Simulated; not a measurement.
# BaC2: a trial structure relaxed, part 3 of 4

Aim: relax a trial structure of BaC2 and see where it ends.

DFT PBE, scalar-relativistic, plane waves, PAW. Earlier steps stand in the parts before.

## (6) Full relaxation

The end of the coarse run is made exact in the group found at a tolerance of 0.06 Å and reduced to its primitive cell.

Contents of input.yaml:

```yaml
crystal:
  lattice:
    - [3.0041664211, 0.0, 0.0]
    - [-1.5020832105, 2.6016844379, 0.0]
    - [0.0, 0.0, 4.7737249837]
  atoms:
    - { symbol: Ba, position: [0.0, 0.0, 0.0] }
    - { symbol: C, position: [0.6666666667, 0.3333333333, 0.5198577338] }
    - { symbol: C, position: [0.3333333333, 0.6666666667, 0.4801422662] }
basis:
  ecutwfc: 420
kpoints:
  mp_grid: { grid: [18, 18, 10] }
hamiltonian:
  xc: pbe
scf:
  occupations: { method: gaussian, width: 0.1 }
output:
  forces: true
  stress: true
  eigenvalues: true
relax:
  adjacent_minimum: "off"
  f_tol: 0.01
  max_steps: 80
  cell: { stress_tol: 0.05 }
```

The run is started by

```console
$ dft run input.yaml --threads 1 --pin off --max-ram 2560MiB --backend cpu --events-out ev --progress --plain --runs-dir out
```

The program printed:

```text
Warning: RAYON_NUM_THREADS=1 ignored (pool sized by the plan → 1); use --threads N
Engine: dft, aarch64-unknown-linux-gnu
Pseudopotentials: kind: paw
Pseudopotential: Ba, paw, valence charge 10, recommended cutoff 420 eV (normal), Ba.paw
Pseudopotential: C, paw, valence charge 4, recommended cutoff 420 eV (normal), C.paw
Functional definition: PBE
  parameter kappa = 0.804
  parameter beta = 0.06672455060314922
  exchange = pbe_x(kappa = kappa, mu = beta*pi^2/3)
  correlation = pbe_c(beta = beta)
Crystal: 3 atoms, lattice volume = 37.311 Å³
Basis set: ecut = 420 eV, 711 PW (Γ), exchange–correlation on 48×48×64 points (8 copies of the dense FFT grid, shifted against one another)
Bands: 13, of which v1, the nominal top of the filled ones, is band 9 counted from 1 (8 counted from 0)
Symmetry: 12 space group operations
Space group: P-3m1 (ITA 164), of the structure as read, at distance tolerance 3.3e-5 Å
k-points: 330 of 3240
Non-local potential: Ba, projectors of the file, l = 0: 3, l = 1: 2, l = 2: 2, l = 3: 2
Non-local potential: C, projectors of the file, l = 0: 2, l = 1: 2, l = 2: 1
PAW form: soft (Blöchl's): semilocal exchange-correlation on the pseudo side does not see the compensation charge
PAW one-centre angular grid: Ba, 194 points (default); XC on 64 Gauss nodes
PAW one-centre angular grid: C, 110 points (default); XC on 64 Gauss nodes
Initial density: superposition of atomic densities (neutral atoms: chi_scale 0, normalization atom), corrected by the library's trained network
Initial wavefunctions: pseudopotential atomic-orbital guess
Functional: x = pbe(κ = 0.804, μ = 0.2195149727645171), c = pbe(β = 0.06672455060314922)
SCF iter   1: F=—  HF=-6447.428913 eV  |F-HF|=—  |Δ(HF+E_count)|=         —  Δρ=1.06e-2  dr2=3.21e-2  ethr=1.77e-3  ⟨swp⟩=7.6  Hψ=32250  notcnv=0
preconditioner: auto → none  [metal: Δε(μ)=0.017 eV  Ē_g=12.683 eV  σ=0.100 eV  W_gap=0.09  n_scr=8 (ndim 8)  ℏωp=24.3 eV  f_vac=0.000  D(μ)=0.68/eV (n_scr^D=2)  sad-step TF]
SCF iter   2: F=—  HF=-6447.424184 eV  |F-HF|=—  |Δ(HF+E_count)|=   4.73e-3  Δρ=5.87e-3  dr2=1.01e-2  ethr=1.79e-4  ⟨swp⟩=1.6  Hψ=7120  notcnv=0
SCF iter   3: F=—  HF=-6447.423652 eV  |F-HF|=—  |Δ(HF+E_count)|=   5.32e-4  Δρ=2.33e-3  dr2=6.61e-3  ethr=5.61e-5  ⟨swp⟩=2.2  Hψ=7349  notcnv=0
SCF iter   4: F=—  HF=-6447.422296 eV  |F-HF|=—  |Δ(HF+E_count)|=   1.36e-3  Δρ=6.75e-4  dr2=7.97e-5  ethr=3.67e-5  ⟨swp⟩=2.2  Hψ=5363  notcnv=0
SCF iter   5: F=—  HF=-6447.422311 eV  |F-HF|=—  |Δ(HF+E_count)|=   1.57e-5  Δρ=1.69e-4  dr2=1.09e-5  ethr=4.43e-7  ⟨swp⟩=2.5  Hψ=7200  notcnv=0  defer=20
SCF iter   6: F=—  HF=-6447.422311 eV  |F-HF|=—  |Δ(HF+E_count)|=   4.61e-7  Δρ=3.02e-5  dr2=5.07e-7  ethr=6.05e-8  ⟨swp⟩=1.6  Hψ=5085  notcnv=0  defer=20
SCF iter   7: F=-6447.422311 eV  HF=-6447.422311 eV  |F-HF|=3.40e-10  |Δ(HF+E_count)|=   8.57e-9  Δρ=2.80e-6  dr2=2.39e-9  ethr=5.56e-10  ⟨swp⟩=6.3  Hψ=23303  notcnv=0
SCF 1 converged in 7 iterations: F = -6447.422311 eV  dr2 = 2.39e-9
relax step   1: F+E_penalty+E_count = -6447.42231104 eV  Δ(F+E_penalty+E_count) = +0.000e0 eV  max|allowed force component| = 2.231e-1 eV/Å  Δτ_max = 0.0000 Å  P = -0.364 GPa  Ω = 37.311 Å³  (7 SCF iters, dr2 threshold 1.00e-7 eV, accepted)
Crystal: 3 atoms, lattice volume = 37.748 Å³
Basis set: ecut = 420 eV, 713 PW (Γ), exchange–correlation on 48×48×64 points (8 copies of the dense FFT grid, shifted against one another)
Initial density: handed on by an earlier stage of this run
Initial wavefunctions: those handed on with the density
iter 1 solved again at ethr=4.71e-5 eV; its pass at ethr=3.10e-3 eV (dr2=8.48e-3 eV) is discarded
SCF iter   1: F=—  HF=-6447.428104 eV  |F-HF|=—  |Δ(HF+E_count)|=         —  Δρ=4.54e-3  dr2=8.45e-3  ethr=4.71e-5  ⟨swp⟩=1.0  Hψ=36183  notcnv=0
preconditioner: auto → none  [metal: Δε(μ)=0.004 eV  Ē_g=12.639 eV  σ=0.100 eV  W_gap=0.02  n_scr=2 (ndim 8)  ℏωp=24.2 eV  f_vac=0.000  D(μ)=0.79/eV (n_scr^D=2)]
SCF iter   2: F=—  HF=-6447.426814 eV  |F-HF|=—  |Δ(HF+E_count)|=   1.29e-3  Δρ=2.37e-3  dr2=4.83e-3  ethr=4.69e-5  ⟨swp⟩=3.0  Hψ=8078  notcnv=0
SCF iter   3: F=—  HF=-6447.426048 eV  |F-HF|=—  |Δ(HF+E_count)|=   7.66e-4  Δρ=1.36e-3  dr2=1.20e-3  ethr=2.69e-5  ⟨swp⟩=2.5  Hψ=6917  notcnv=0
SCF iter   4: F=—  HF=-6447.425869 eV  |F-HF|=—  |Δ(HF+E_count)|=   1.79e-4  Δρ=6.41e-4  dr2=2.21e-4  ethr=6.67e-6  ⟨swp⟩=1.0  Hψ=4831  notcnv=0
SCF iter   5: F=—  HF=-6447.425820 eV  |F-HF|=—  |Δ(HF+E_count)|=   4.93e-5  Δρ=1.37e-4  dr2=9.58e-6  ethr=1.23e-6  ⟨swp⟩=1.3  Hψ=4353  notcnv=0
SCF iter   6: F=-6447.425819 eV  HF=-6447.425819 eV  |F-HF|=1.89e-8  |Δ(HF+E_count)|=   9.31e-7  Δρ=1.45e-5  dr2=5.74e-8  ethr=1.67e-9  ⟨swp⟩=5.3  Hψ=24900  notcnv=0
SCF 2 converged in 6 iterations: F = -6447.425819 eV  dr2 = 5.74e-8
relax step   2: F+E_penalty+E_count = -6447.42581867 eV  Δ(F+E_penalty+E_count) = -3.508e-3 eV  max|allowed force component| = 9.347e-2 eV/Å  Δτ_max = 0.0217 Å  P = -2.210 GPa  Ω = 37.748 Å³  energy of the carried Pulay correction = -8.619e-4 eV  (6 SCF iters, dr2 threshold 3.00e-7 eV, accepted)
Crystal: 3 atoms, lattice volume = 37.062 Å³
iter 1 solved again at ethr=5.30e-5 eV; its pass at ethr=3.10e-3 eV (dr2=9.54e-3 eV) is discarded
SCF iter   1: F=—  HF=-6447.436704 eV  |F-HF|=—  |Δ(HF+E_count)|=         —  Δρ=4.07e-3  dr2=9.45e-3  ethr=5.30e-5  ⟨swp⟩=1.1  Hψ=33929  notcnv=0
preconditioner: auto → none  [metal: Δε(μ)=0.015 eV  Ē_g=12.742 eV  σ=0.100 eV  W_gap=0.09  n_scr=2 (ndim 8)  ℏωp=24.4 eV  f_vac=0.000  D(μ)=0.80/eV (n_scr^D=2)]
SCF iter   2: F=—  HF=-6447.435884 eV  |F-HF|=—  |Δ(HF+E_count)|=   8.20e-4  Δρ=3.05e-3  dr2=7.76e-3  ethr=5.25e-5  ⟨swp⟩=2.2  Hψ=7711  notcnv=0
SCF iter   3: F=—  HF=-6447.434431 eV  |F-HF|=—  |Δ(HF+E_count)|=   1.45e-3  Δρ=1.15e-3  dr2=6.98e-4  ethr=4.31e-5  ⟨swp⟩=2.2  Hψ=6405  notcnv=0  defer=2
SCF iter   4: F=—  HF=-6447.434300 eV  |F-HF|=—  |Δ(HF+E_count)|=   1.31e-4  Δρ=3.67e-4  dr2=3.39e-5  ethr=3.88e-6  ⟨swp⟩=1.5  Hψ=5584  notcnv=0  defer=2
SCF iter   5: F=—  HF=-6447.434283 eV  |F-HF|=—  |Δ(HF+E_count)|=   1.75e-5  Δρ=4.84e-5  dr2=6.02e-7  ethr=1.89e-7  ⟨swp⟩=1.6  Hψ=5656  notcnv=0  defer=2
SCF iter   6: F=-6447.434283 eV  HF=-6447.434283 eV  |F-HF|=2.93e-9  |Δ(HF+E_count)|=   4.22e-8  Δρ=6.51e-6  dr2=5.10e-9  ethr=1.67e-9  ⟨swp⟩=6.4  Hψ=23765  notcnv=0
SCF 3 converged in 6 iterations: F = -6447.434283 eV  dr2 = 5.10e-9
relax step   3: F+E_penalty+E_count = -6447.43428269 eV  Δ(F+E_penalty+E_count) = -8.464e-3 eV  max|allowed force component| = 6.414e-2 eV/Å  Δτ_max = 0.0189 Å  P = +0.473 GPa  Ω = 37.062 Å³  energy of the carried Pulay correction = +4.951e-4 eV  (6 SCF iters, dr2 threshold 3.00e-7 eV, accepted)
Crystal: 3 atoms, lattice volume = 37.028 Å³
iter 1 solved again at ethr=2.42e-5 eV; its pass at ethr=3.10e-3 eV (dr2=4.35e-3 eV) is discarded
SCF iter   1: F=—  HF=-6447.438422 eV  |F-HF|=—  |Δ(HF+E_count)|=         —  Δρ=3.62e-3  dr2=4.54e-3  ethr=2.42e-5  ⟨swp⟩=1.6  Hψ=33644  notcnv=0
preconditioner: auto → none  [metal: Δε(μ)=0.027 eV  Ē_g=12.751 eV  σ=0.100 eV  W_gap=0.15  n_scr=2 (ndim 8)  ℏωp=24.4 eV  f_vac=0.000  D(μ)=0.80/eV (n_scr^D=2)]
SCF iter   2: F=—  HF=-6447.437520 eV  |F-HF|=—  |Δ(HF+E_count)|=   9.03e-4  Δρ=1.58e-3  dr2=1.77e-3  ethr=2.42e-5  ⟨swp⟩=2.7  Hψ=6236  notcnv=0
SCF iter   3: F=—  HF=-6447.437367 eV  |F-HF|=—  |Δ(HF+E_count)|=   1.53e-4  Δρ=1.13e-3  dr2=9.89e-4  ethr=9.82e-6  ⟨swp⟩=2.1  Hψ=6254  notcnv=0
SCF iter   4: F=—  HF=-6447.437181 eV  |F-HF|=—  |Δ(HF+E_count)|=   1.87e-4  Δρ=3.09e-4  dr2=1.23e-5  ethr=5.49e-6  ⟨swp⟩=2.0  Hψ=5120  notcnv=0
SCF iter   5: F=—  HF=-6447.437179 eV  |F-HF|=—  |Δ(HF+E_count)|=   1.78e-6  Δρ=1.63e-5  dr2=4.36e-8  ethr=1.67e-9  ⟨swp⟩=5.4  Hψ=26476  notcnv=0
SCF iter   6: F=-6447.437179 eV  HF=-6447.437179 eV  |F-HF|=4.87e-10  |Δ(HF+E_count)|=   1.30e-8  Δρ=2.59e-6  dr2=8.37e-10  ethr=2.42e-10  ⟨swp⟩=2.2  Hψ=13853  notcnv=0
SCF 4 converged in 6 iterations: F = -6447.437179 eV  dr2 = 8.37e-10
relax step   4: F+E_penalty+E_count = -6447.43717901 eV  Δ(F+E_penalty+E_count) = -2.896e-3 eV  max|allowed force component| = 4.260e-2 eV/Å  Δτ_max = 0.0176 Å  P = +0.366 GPa  Ω = 37.028 Å³  energy of the carried Pulay correction = +5.621e-4 eV  (6 SCF iters, dr2 threshold 3.00e-7 eV, accepted)
Crystal: 3 atoms, lattice volume = 37.094 Å³
iter 1 solved again at ethr=5.57e-5 eV; its pass at ethr=3.10e-3 eV (dr2=1.00e-2 eV) is discarded
SCF iter   1: F=—  HF=-6447.441543 eV  |F-HF|=—  |Δ(HF+E_count)|=         —  Δρ=5.96e-3  dr2=1.02e-2  ethr=5.57e-5  ⟨swp⟩=1.0  Hψ=33722  notcnv=0
preconditioner: auto → none  [metal: Δε(μ)=0.055 eV  Ē_g=12.747 eV  σ=0.100 eV  W_gap=0.30  n_scr=2 (ndim 8)  ℏωp=24.4 eV  f_vac=0.000  D(μ)=0.82/eV (n_scr^D=2)]
SCF iter   2: F=—  HF=-6447.438581 eV  |F-HF|=—  |Δ(HF+E_count)|=   2.96e-3  Δρ=1.93e-3  dr2=8.80e-4  ethr=5.57e-5  ⟨swp⟩=1.7  Hψ=4956  notcnv=0
SCF iter   3: F=—  HF=-6447.438603 eV  |F-HF|=—  |Δ(HF+E_count)|=   2.13e-5  Δρ=8.87e-4  dr2=6.41e-4  ethr=4.89e-6  ⟨swp⟩=2.7  Hψ=6501  notcnv=0
SCF iter   4: F=—  HF=-6447.438485 eV  |F-HF|=—  |Δ(HF+E_count)|=   1.18e-4  Δρ=4.53e-4  dr2=4.12e-5  ethr=3.56e-6  ⟨swp⟩=2.2  Hψ=5345  notcnv=0
SCF iter   5: F=—  HF=-6447.438500 eV  |F-HF|=—  |Δ(HF+E_count)|=   1.52e-5  Δρ=6.39e-5  dr2=6.84e-7  ethr=2.29e-7  ⟨swp⟩=1.5  Hψ=4782  notcnv=0
SCF iter   6: F=-6447.438500 eV  HF=-6447.438500 eV  |F-HF|=1.84e-9  |Δ(HF+E_count)|=   1.41e-7  Δρ=7.11e-6  dr2=6.44e-9  ethr=1.67e-9  ⟨swp⟩=5.9  Hψ=22912  notcnv=0
SCF 5 converged in 6 iterations: F = -6447.438500 eV  dr2 = 6.44e-9
relax step   5: F+E_penalty+E_count = -6447.43849995 eV  Δ(F+E_penalty+E_count) = -1.321e-3 eV  max|allowed force component| = 5.361e-3 eV/Å  Δτ_max = 0.0308 Å  P = -0.018 GPa  Ω = 37.094 Å³  energy of the carried Pulay correction = +4.321e-4 eV  (6 SCF iters, dr2 threshold 3.00e-7 eV, accepted)
Initial wavefunctions: pseudopotential atomic-orbital guess (no wavefunctions were taken with the density)
iter 1 solved again at ethr=4.06e-7 eV; its pass at ethr=3.10e-3 eV (dr2=7.31e-5 eV) is discarded
SCF iter   1: F=—  HF=-6447.438065 eV  |F-HF|=—  |Δ(HF+E_count)|=         —  Δρ=2.89e-5  dr2=5.79e-8  ethr=4.06e-7  ⟨swp⟩=3.1  Hψ=43771  notcnv=0
eigensolver tolerance schedule: the retry pair's looser diagonalisation over-reported the residual by 1262.37 of it (diagonalisation noise at 0.20 of the residual, at the tolerance the schedule requests for it); recorded, not acted on — ethr = c·dr2/N_el stays at c = 1.0e-1
preconditioner: auto → none  [metal: Δε(μ)=0.059 eV  Ē_g=12.746 eV  σ=0.100 eV  W_gap=0.32  n_scr=2 (ndim 8)  ℏωp=24.4 eV  f_vac=0.000  D(μ)=0.82/eV (n_scr^D=2)]
SCF iter   2: F=—  HF=-6447.438078 eV  |F-HF|=—  |Δ(HF+E_count)|=   1.27e-5  Δρ=1.45e-5  dr2=3.31e-8  ethr=3.22e-10  ⟨swp⟩=2.5  Hψ=7657  notcnv=0
SCF iter   3: F=—  HF=-6447.438078 eV  |F-HF|=—  |Δ(HF+E_count)|=   1.79e-8  Δρ=9.22e-6  dr2=2.37e-8  ethr=1.84e-10  ⟨swp⟩=2.2  Hψ=6196  notcnv=0
SCF iter   4: F=—  HF=-6447.438078 eV  |F-HF|=—  |Δ(HF+E_count)|=   4.47e-9  Δρ=1.12e-6  dr2=1.57e-10  ethr=1.32e-10  ⟨swp⟩=2.7  Hψ=6327  notcnv=0
SCF iter   5: F=-6447.438078 eV  HF=-6447.438078 eV  |F-HF|=1.82e-12  |Δ(HF+E_count)|=  1.12e-10  Δρ=1.44e-7  dr2=2.59e-12  ethr=1.00e-12  ⟨swp⟩=6.2  Hψ=20915  notcnv=0
SCF 6 converged in 5 iterations: F = -6447.438078 eV  dr2 = 2.59e-12
relax step   6: F+E_penalty+E_count = -6447.43807785 eV  Δ(F+E_penalty+E_count) = +4.221e-4 eV  max|allowed force component| = 5.404e-3 eV/Å  Δτ_max = 0.0000 Å  P = -0.031 GPa  Ω = 37.094 Å³  stress off target by 5.99e-2 GPa  SCF on the basis re-selected at this cell (its energy is not comparable with the rows above)  (5 SCF iters)
basis re-selected at this cell: Δ(F+E_penalty+E_count) = +4.221e-4 eV, ΔP = -0.012 GPa vs the last step (what re-selecting the basis moved, of the pressure what is left beyond the Pulay correction that the steps carried, after the strain that the cell walked since its last selection, with what the two solves' SCF thresholds leave and, on support functions, any second-order correction that the steps lacked; it is no measure of the basis error at this ecutwfc). This SCF's stress stands 5.99e-2 GPa from its target on what of the cell is left free (relax.cell.stress_tol is 5.00e-2 GPa) and its largest allowed force component is 5.40e-3 eV/Å (relax.f_tol is 1.00e-2 eV/Å): not within both, so this SCF does not close the relaxation
Crystal: 3 atoms, lattice volume = 37.088 Å³
iter 1 solved again at ethr=1.67e-6 eV; its pass at ethr=3.10e-3 eV (dr2=3.00e-4 eV) is discarded
SCF iter   1: F=—  HF=-6447.438194 eV  |F-HF|=—  |Δ(HF+E_count)|=         —  Δρ=9.94e-4  dr2=2.88e-4  ethr=1.67e-6  ⟨swp⟩=1.6  Hψ=31447  notcnv=0
preconditioner: auto → none  [metal: Δε(μ)=0.067 eV  Ē_g=12.748 eV  σ=0.100 eV  W_gap=0.36  n_scr=2 (ndim 8)  ℏωp=24.4 eV  f_vac=0.000  D(μ)=0.82/eV (n_scr^D=2)]
SCF iter   2: F=—  HF=-6447.438112 eV  |F-HF|=—  |Δ(HF+E_count)|=   8.21e-5  Δρ=3.32e-4  dr2=3.13e-5  ethr=1.60e-6  ⟨swp⟩=1.8  Hψ=5026  notcnv=0
SCF iter   3: F=—  HF=-6447.438131 eV  |F-HF|=—  |Δ(HF+E_count)|=   1.83e-5  Δρ=2.21e-4  dr2=4.87e-5  ethr=1.74e-7  ⟨swp⟩=2.0  Hψ=6279  notcnv=0
SCF iter   4: F=—  HF=-6447.438121 eV  |F-HF|=—  |Δ(HF+E_count)|=   9.55e-6  Δρ=6.27e-5  dr2=7.93e-7  ethr=1.74e-7  ⟨swp⟩=2.6  Hψ=6013  notcnv=0
SCF iter   5: F=—  HF=-6447.438120 eV  |F-HF|=—  |Δ(HF+E_count)|=   8.62e-7  Δρ=4.73e-6  dr2=3.10e-9  ethr=4.99e-11  ⟨swp⟩=4.8  Hψ=20697  notcnv=0
SCF iter   6: F=-6447.438120 eV  HF=-6447.438120 eV  |F-HF|=2.73e-12  |Δ(HF+E_count)|=   1.26e-9  Δρ=3.61e-7  dr2=1.84e-11  ethr=1.72e-11  ⟨swp⟩=2.5  Hψ=14675  notcnv=0
SCF 7 converged in 6 iterations: F = -6447.438120 eV  dr2 = 1.84e-11
relax step   7: F+E_penalty+E_count = -6447.43812012 eV  Δ(F+E_penalty+E_count) = -4.226e-5 eV  max|allowed force component| = 5.099e-4 eV/Å  Δτ_max = 0.0051 Å  P = -0.001 GPa  Ω = 37.088 Å³  energy of the carried Pulay correction = +9.388e-6 eV  (6 SCF iters, dr2 threshold 8.98e-9 eV, accepted)
iter 1 solved again at ethr=4.16e-7 eV; its pass at ethr=3.10e-3 eV (dr2=7.48e-5 eV) is discarded
SCF iter   1: F=—  HF=-6447.438103 eV  |F-HF|=—  |Δ(HF+E_count)|=         —  Δρ=1.38e-6  dr2=1.58e-10  ethr=4.16e-7  ⟨swp⟩=3.0  Hψ=43639  notcnv=0
eigensolver tolerance schedule: the retry pair's looser diagonalisation over-reported the residual by 473305.21 of it (diagonalisation noise at an unbounded share of the residual, at the tolerance the schedule requests for it); recorded, not acted on — ethr = c·dr2/N_el stays at c = 1.0e-1
preconditioner: auto → none  [metal: Δε(μ)=0.066 eV  Ē_g=12.748 eV  σ=0.100 eV  W_gap=0.36  n_scr=2 (ndim 8)  ℏωp=24.4 eV  f_vac=0.000  D(μ)=0.82/eV (n_scr^D=2)]
SCF iter   2: F=—  HF=-6447.438116 eV  |F-HF|=—  |Δ(HF+E_count)|=   1.29e-5  Δρ=7.94e-7  dr2=1.44e-10  ethr=1.00e-12  ⟨swp⟩=4.0  Hψ=12044  notcnv=0
SCF iter   3: F=-6447.438116 eV  HF=-6447.438116 eV  |F-HF|=5.55e-11  |Δ(HF+E_count)|=  2.73e-11  Δρ=5.03e-7  dr2=2.44e-11  ethr=1.00e-12  ⟨swp⟩=5.4  Hψ=23877  notcnv=0
SCF 8 converged in 3 iterations: F = -6447.438116 eV  dr2 = 2.44e-11
relax step   8: F+E_penalty+E_count = -6447.43811621 eV  Δ(F+E_penalty+E_count) = +3.904e-6 eV  max|allowed force component| = 5.097e-4 eV/Å  Δτ_max = 0.0000 Å  P = -0.001 GPa  Ω = 37.088 Å³  stress off target by 1.51e-3 GPa  SCF on the basis re-selected at this cell (its energy is not comparable with the rows above)  (3 SCF iters)
basis re-selected at this cell: Δ(F+E_penalty+E_count) = +3.904e-6 eV, ΔP = -0.000 GPa vs the last step (what re-selecting the basis moved, of the pressure what is left beyond the Pulay correction that the steps carried, after the strain that the cell walked since its last selection, with what the two solves' SCF thresholds leave and, on support functions, any second-order correction that the steps lacked; it is no measure of the basis error at this ecutwfc). This SCF's stress stands 1.51e-3 GPa from its target on what of the cell is left free (relax.cell.stress_tol is 5.00e-2 GPa) and its largest allowed force component is 5.10e-4 eV/Å (relax.f_tol is 1.00e-2 eV/Å): within both
SCF converged after 3 iterations
Free energy (F): -6447.438116 eV
Harris-Foulkes:  -6447.438116 eV  (|F-HF|=5.55e-11)
Internal energy: -6447.434006 eV  (E = F + TS)
E sigma→0 (E₀):  -6447.436061 eV
Entropy (-TS):   -0.004110 eV (-1.370 meV/atom)
Fermi energy:    15.799987 eV
--- Per-component energies (eV) ---
  E_band       = 71.395695
  E_kinetic    = 347.544103
  E_local      = -203.379541  (includes V_loc(G=0)·N_el)
  E_nonlocal   = 109.945965
  E_hartree    = 61.227739
  E_xc         = -265.490502
  E_vxc        = -257.074518  (∫ρ·V_xc dr)
  E_paw        = -5423.879126  (= ΣΔE_a)
  E_vpaw       = -48.095811  (= ΣTr[D̂ρ^β])
  E_aug_tail   = 0.000010  (compensation charges beyond the density's cutoff)
  E_ewald      = -1073.402654
  E_smearing   = -0.004110  (= −TS)
  E_closure    = 0.000000  (closes the sum)
  Σ components = -6447.438116   (vs F -6447.438116, Δ=0.00e0)
--- Forces (eV/Å), atoms counted from 1 ---
  atom   1  Ba    -0.00000000     0.00000000     0.00000000
  atom   2  C      0.00000000    -0.00000000    -0.00050970
  atom   3  C     -0.00000000     0.00000000     0.00050970
  max |Σ_I F_I| component: 7.40e-17 eV/Å
--- Stress (GPa, compression-positive) ---
       -0.001508       0.000000       0.000000
        0.000000      -0.001508      -0.000000
        0.000000      -0.000000      -0.001316
  P = ⅓ Tr σ = -0.0014 GPa (-0.014 kbar)
--- Band table (eV; the first three rows and the last of 330) ---
  k-point 0: bands = ["-13.7237", "-1.2967", "0.6188", "5.4172", "5.4172", "11.3722", "11.3722", "11.7649", "15.9437", "16.5296", "19.0492", "19.0492", "19.4794"]
  k-point 1: bands = ["-13.7207", "-1.5248", "0.9494", "5.4189", "5.4189", "11.3758", "11.3758", "11.5160", "15.9641", "16.5463", "18.9997", "18.9997", "19.4408"]
  k-point 2: bands = ["-13.7128", "-1.9453", "1.6618", "5.4236", "5.4236", "10.8709", "11.3842", "11.3842", "16.0204", "16.5891", "18.8755", "18.8755", "19.0750"]
  k-point 329: bands = ["-11.6275", "0.1159", "0.1159", "2.4043", "2.9691", "2.9691", "8.2099", "13.8183", "13.8183", "18.0595", "18.0595", "20.4282", "21.2167"]
--- Relaxed structure (6 steps of the walk, 6 accepted, 2 SCFs on fresh bases) ---
  F+E_penalty+E_count = -6447.43811621 eV   max|allowed force component| = 5.097e-4 eV/Å   (the final SCF, on the basis selected at the relaxed cell)
  cell:  # Å, volume = 37.0875 Å³
    - [2.995280795848747, -2.8782208712562274e-11, 2.926265188402946e-19]
    - [-1.4976403978994477, 2.593989260687077, 3.2733827558534606e-30]
    - [4.649937214093863e-19, 2.6846425022725037e-19, 4.773335885492058]
  atoms:
    - { symbol: Ba, position: [-2.5556461287312775e-34, -4.256510520255125e-34, -2.422599377355647e-19] }
    - { symbol: C, position: [0.6666666666666666, 0.33333333333333337, 0.5001135008847507] }
    - { symbol: C, position: [0.33333333333333337, 0.6666666666666667, 0.4998864991152494] }
```

It took 1.8 min on 1 thread of Arm Neoverse V1, shared host; peak memory 0.45 GiB.

Step by step:

| step | energy from step 1 (eV/cell) | largest force component (eV/Å) | pressure (GPa) | volume (Å³) |
| --- | --- | --- | --- | --- |
| 1 | 0.0000 | 0.2231 | -0.36 | 37.31 |
| 2 | -0.0035 | 0.0935 | -2.21 | 37.75 |
| 3 | -0.0120 | 0.0641 | 0.47 | 37.06 |
| 4 | -0.0149 | 0.0426 | 0.37 | 37.03 |
| 5 | -0.0162 | 0.0054 | -0.02 | 37.09 |
| 6 | -0.0158 | 0.0054 | -0.03 | 37.09 |
| 7 | -0.0158 | 0.0005 | 0.00 | 37.09 |
| 8 | -0.0158 | 0.0005 | 0.00 | 37.09 |

Step 1 is the start. Steps 6, 8 each repeat the geometry before them on a plane-wave basis chosen anew, so the energy can jump there without any move.

|  | before | after | change |
| --- | --- | --- | --- |
| a (Å) | 3.004 | 2.995 | -0.3 % |
| b (Å) | 3.004 | 2.995 | -0.3 % |
| c (Å) | 4.774 | 4.773 | 0.0 % |
| volume (Å³/atom) | 12.44 | 12.36 | -0.6 % |
| shortest distance (Å) | 1.745 | 1.729 | -0.9 % |
| space group (0.01 Å) | P-3m1 | P6/mmm | changed |

The run keeps the 12 symmetry operations of the start, so it could not have lowered the symmetry.

## (7) Changing settings: mp_grid.grid [12, 12, 7]

input.yaml, as its differences from that of step 6:

```diff
@@ -12,3 +12,3 @@
 kpoints:
-  mp_grid: { grid: [18, 18, 10] }
+  mp_grid: { grid: [12, 12, 7] }
 hamiltonian:
@@ -19,4 +19,4 @@
   forces: true
+  eigenvalues: true
   stress: true
-  eigenvalues: true
 relax:
```

The run is started by

```console
$ dft run input.yaml --threads 1 --pin off --max-ram 2560MiB --backend cpu --events-out ev --progress --plain --runs-dir out
```

The program printed, cut to the lines that bear on the results:

```text
Warning: RAYON_NUM_THREADS=1 ignored (pool sized by the plan → 1); use --threads N
[...]
Pseudopotentials: kind: paw
Pseudopotential: Ba, paw, valence charge 10, recommended cutoff 420 eV (normal), Ba.paw
Pseudopotential: C, paw, valence charge 4, recommended cutoff 420 eV (normal), C.paw
Functional definition: PBE
[...]
Crystal: 3 atoms, lattice volume = 37.311 Å³
[...]
  cell:  # Å, volume = 37.0722 Å³
    - [2.994681880761603, -2.8776453320588526e-11, 3.1309065161011644e-19]
    - [-1.4973409403558808, 2.593470585006898, 3.4838628246506806e-30]
    - [4.975119405023471e-19, 2.872386527741038e-19, 4.773272953699117]
  atoms:
    - { symbol: Ba, position: [-2.616147929550139e-34, -1.172082607047993e-34, 2.3182538441796384e-69] }
    - { symbol: C, position: [0.6666666666666667, 0.3333333333333333, 0.5002770384506048] }
    - { symbol: C, position: [0.3333333333333333, 0.6666666666666667, 0.49972296154939533] }
```

Run time: 40 s. Hardware: 1 thread of Arm Neoverse V1, shared host; peak memory 0.35 GiB.

```tsv
run	ending	energy change	pressure (GPa)	gap (eV)	force (eV/Å)	cycles	time
step 6	converged	0	0.0	0.00	0.00	-	1.8 min
variant	converged	+1.3 meV/atom	0.0	0.00	0.00	-	40 s
```

Changing the k-point mesh moves the energy by +1.3 meV/atom. The energy is not variational in the mesh, so the sign tells nothing. Cost: 40 s against 1.8 min.

[end of part 3 of 4]
